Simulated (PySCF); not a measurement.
**IS3⁻: changing the method**

Starting from one script, swap the method and compare what comes out for IS3⁻.

Program: PySCF 2.14.0. Level of theory: each script names its method and basis. These are calculated values, not measurements.

2 further runs of the same task are left out: 1 for a known fault of the program, 1 that didn't finish.

## (1) The system as given

IS3⁻: 4 atoms, charge -1, spin multiplicity 1.

Bond lengths: I1–S2 2.321 Å, I1–S3 2.321 Å, I1–S4 2.321 Å. Angles: S2–I1–S3 109.7°, S2–I1–S4 109.7°, S3–I1–S4 109.7°.

## (2) Base script

Contents of input.py:

```python
from pyscf import gto, dft

mol = gto.M(
    atom='I 0 -0.3283 -0.0158; S -0.0003 0.3293 2.21; S 1.8982 0.4869 -1.0735; S -1.8979 0.4869 -1.0739',
    basis='sbkjc',
    ecp={'I': 'sbkjc', 'S': 'sbkjc'},
    charge=-1,
    spin=0,
    symmetry=True,
    verbose=3,
)
mf = dft.RKS(mol, xc='hcth407')
mf.kernel()
mf.dip_moment()
print('orbital energies (hartree):', mf.mo_energy[..., max(0, mol.nelec[1]-3):mol.nelec[0]+3].round(4))
```

The run is started by

```
$ python input.py
```

The log of the run:

```text
converged SCF energy = -42.0865835107935

WARN: System has nonzero charge -1; the dipole moment is origin-dependent.
Location of origin: [0. 0. 0.]

Dipole moment(X, Y, Z, Debye): -0.00023, -3.82052, -0.18388
orbital energies (hartree): [-0.0704 -0.0595 -0.0562  0.0043  0.0446  0.0446]
```

Run time: 3.9 s. Hardware: 1 thread, shared host.

Base result: E(SCF) = -42.086584 Eh.

The dipole of an ion depends on the origin.

## (3) Pbe

Edit 1 changes functional: hcth407 → pbe.

Changes to input.py since step 2:

```diff
@@ -11,3 +11,3 @@
 )
-mf = dft.RKS(mol, xc='hcth407')
+mf = dft.RKS(mol, xc='pbe')
 mf.kernel()
```

The run is started by

```
$ python input.py
```

The log of the run:

```text
converged SCF energy = -41.8101889563562

WARN: System has nonzero charge -1; the dipole moment is origin-dependent.
Location of origin: [0. 0. 0.]

Dipole moment(X, Y, Z, Debye): -0.00024, -3.74220, -0.18012
orbital energies (hartree): [-0.0664 -0.0549 -0.0523  0.0104  0.0505  0.0505]
```

Wall time 3.8 s (1 thread, shared host).

Result: E(SCF) = -41.810189 Eh.

## (4) Population analysis

Edit 2 changes step after the SCF: none → analyze.

Changes to input.py since step 2:

```diff
@@ -13,2 +13,3 @@
 mf.kernel()
+mf.mulliken_pop()
 mf.dip_moment()
```

The run is started by

```
$ python input.py
```

The log of the run:

```text
converged SCF energy = -42.0865835107935
 ** Mulliken pop  **
pop of  0 I 5s            1.73198
pop of  0 I 6s            0.32505
pop of  0 I 5px           1.24481
pop of  0 I 5py           1.42995
pop of  0 I 5pz           1.24525
pop of  0 I 6px           0.17325
pop of  0 I 6py           0.25884
pop of  0 I 6pz           0.17347
pop of  1 S 3s            1.62764
pop of  1 S 4s            0.35398
pop of  1 S 3px           1.25913
pop of  1 S 3py           1.23552
pop of  1 S 3pz           0.78848
pop of  1 S 4px           0.52746
pop of  1 S 4py           0.53677
pop of  1 S 4pz           0.14351
pop of  2 S 3s            1.62764
pop of  2 S 4s            0.35398
pop of  2 S 3px           0.91287
pop of  2 S 3py           1.22128
pop of  2 S 3pz           1.14898
pop of  2 S 4px           0.24626
pop of  2 S 4py           0.52249
pop of  2 S 4pz           0.43896
pop of  3 S 3s            1.62764
pop of  3 S 4s            0.35398
pop of  3 S 3px           0.91297
pop of  3 S 3py           1.22128
pop of  3 S 3pz           1.14892
pop of  3 S 4px           0.24631
pop of  3 S 4py           0.52248
pop of  3 S 4pz           0.43888
 ** Mulliken atomic charges  **
charge of    0I =      0.41740
charge of    1S =     -0.47249
charge of    2S =     -0.47247
charge of    3S =     -0.47244

WARN: System has nonzero charge -1; the dipole moment is origin-dependent.
Location of origin: [0. 0. 0.]

Dipole moment(X, Y, Z, Debye): -0.00023, -3.82052, -0.18388
orbital energies (hartree): [-0.0704 -0.0595 -0.0562  0.0043  0.0446  0.0446]
```

It took 3.8 s on 1 thread, shared host.

Outcome: E(SCF) = -42.086584 Eh (no change).

## (5) Pbesol

Edit 3 changes functional: hcth407 → pbesol.

Changes to input.py since step 2:

```diff
@@ -11,3 +11,3 @@
 )
-mf = dft.RKS(mol, xc='hcth407')
+mf = dft.RKS(mol, xc='pbesol')
 mf.kernel()
```

The run is started by

```
$ python input.py
```

The log of the run:

```text
converged SCF energy = -41.6849568589366

WARN: System has nonzero charge -1; the dipole moment is origin-dependent.
Location of origin: [0. 0. 0.]

Dipole moment(X, Y, Z, Debye): -0.00024, -3.71028, -0.17859
orbital energies (hartree): [-0.0672 -0.0552 -0.0525  0.01    0.0503  0.0503]
```

Run time: 3.7 s. Hardware: 1 thread, shared host.

This run: E(SCF) = -41.684957 Eh.

## (6) Side by side

| run | E(SCF) (hartree) | from base (eV) |
| --- | --- | --- |
| base | -42.086584 | 0 |
| pbe | -41.810189 | not comparable |
| population analysis | -42.086584 | 0.0000 |
| pbesol | -41.684957 | not comparable |

Wall time on 1 thread, shared host, start-up included: base 3.9 s; pbe 3.8 s; population analysis 3.8 s; pbesol 3.7 s.

**Reading.** Total energies of different functionals can't be compared with each other; differences within one functional can.
